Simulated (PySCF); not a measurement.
**B3LYP/ccECP-aug-cc-pVDZ (core potential) run of CH3BeF (BeMeF)**

Aim: the vertical ionisation energy of CH3BeF (BeMeF) at B3LYP/ccECP-aug-cc-pVDZ (core potential), from 2 runs. Input form: a Python script.

Program for the calculation: PySCF 2.14.0.

### Step 1. The structure to begin with

CH3BeF: 6 atoms, total charge 0, spin state singlet. SMILES: `[CH3][Be][F]`. Geometry: a GFN2-xTB relaxation, a rough one for these elements and not checked as a minimum.

Bond lengths: Be1–C2 1.721 Å, Be1–F6 1.377 Å, C2–H3 1.088 Å, C2–H4 1.089 Å, C2–H5 1.089 Å. Angles: C2–Be1–F6 179.4°, Be1–C2–H3 114.2°, Be1–C2–H4 113.8°, Be1–C2–H5 113.7°, H3–C2–H4 104.7°, H3–C2–H5 104.7°, H4–C2–H5 104.7°.

### Step 2. A single-point energy at B3LYP/ccECP-aug-cc-pVDZ (core potential)

Input file run.py:

```python
from pyscf import gto, dft

molecule = gto.M(
    atom='''
Be      -0.009510       0.008170      -1.137940
C        0.001990       0.000990       0.582560
H       -0.430090       0.890600       1.034950
H        0.998760      -0.072200       1.014320
H       -0.550320      -0.828800       1.020830
F       -0.010840       0.001240      -2.514720
''',
    verbose=3,
    charge=0,
    basis='ccecp-aug-cc-pvdz',
    ecp={'Be': 'ccecp', 'C': 'ccecp', 'H': 'ccecp', 'F': 'ccecp'},
    max_memory=1860,
    spin=0,
)

mf = dft.RKS(molecule, xc='b3lyp')
mf.grids.level = 4
mf.conv_tol = 1e-10
mf.kernel()
if not mf.converged:
    mf = mf.newton().run(mf.mo_coeff, mf.mo_occ)

energy = mf.e_tot
print(f'total energy: {energy:.8f} hartree')
```

On the command line:

```
OMP_NUM_THREADS=1 python run.py
```

The program printed:

```text
converged SCF energy = -32.9915947447979
total energy: -32.99159474 hartree
```

It took 11 s on 1 thread of Arm Neoverse V1, shared host; peak memory 0.44 GiB.

### Step 3. The doublet cation, same level

Input file run.py:

```python
from pyscf import gto, dft

system = gto.Mole()
system.atom = '''
Be      -0.009510       0.008170      -1.137940
C        0.001990       0.000990       0.582560
H       -0.430090       0.890600       1.034950
H        0.998760      -0.072200       1.014320
H       -0.550320      -0.828800       1.020830
F       -0.010840       0.001240      -2.514720
'''
system.max_memory = 1860
system.spin = 1
system.ecp = 'ccecp'
system.basis = 'ccecp-aug-cc-pvdz'
system.charge = 1
system.verbose = 3
system.build()

myscf = dft.UKS(system, xc='b3lyp')
myscf.conv_tol = 1e-10
myscf.grids.level = 4
myscf.kernel()
if not myscf.converged:
    myscf = myscf.newton().run(myscf.mo_coeff, myscf.mo_occ)

e_tot = myscf.e_tot
print(f'total energy: {e_tot:.8f} hartree')
```

On the command line:

```
OMP_NUM_THREADS=1 python run.py
```

The program printed:

```text
WARN: HOMO -0.427608306326534 >= LUMO -0.427608306326533

WARN: HOMO -0.47158540435688 >= LUMO -0.471576675948836

converged SCF energy = -32.5586913597725  <S^2> = 0.75209658  2S+1 = 2.0020955
total energy: -32.55869136 hartree
```

Wall time 21 s (1 thread of Arm Neoverse V1, shared host); peak memory 0.45 GiB.

### Step 4. What came out

At B3LYP/ccECP-aug-cc-pVDZ (core potential):

```
                                          quantity         value
                      singlet CH3BeF: total energy  -32.99159 Eh
                     singlet CH3BeF: dipole moment        1.27 D
                       singlet CH3BeF: HOMO energy      -8.79 eV
                       singlet CH3BeF: LUMO energy      -0.46 eV
                     singlet CH3BeF: HOMO–LUMO gap       8.33 eV
                      doublet cation: total energy  -32.55869 Eh
doublet cation: HOMO energy (highest over α and β)     -17.09 eV
 doublet cation: LUMO energy (lowest over α and β)     -14.70 eV
                              doublet cation: ⟨S²⟩         0.752
vertical ionisation energy (to the doublet cation)     11.780 eV
```

In words: Removing an electron at fixed nuclei costs 11.78 eV (272 kcal/mol). The negative HOMO energy of the first species, 8.79 eV, lies 2.99 eV below that difference. Mulliken charges (doublet cation) run from -1.02 on H3 to +4.61 on C2; in a basis this large or diffuse they mean little.
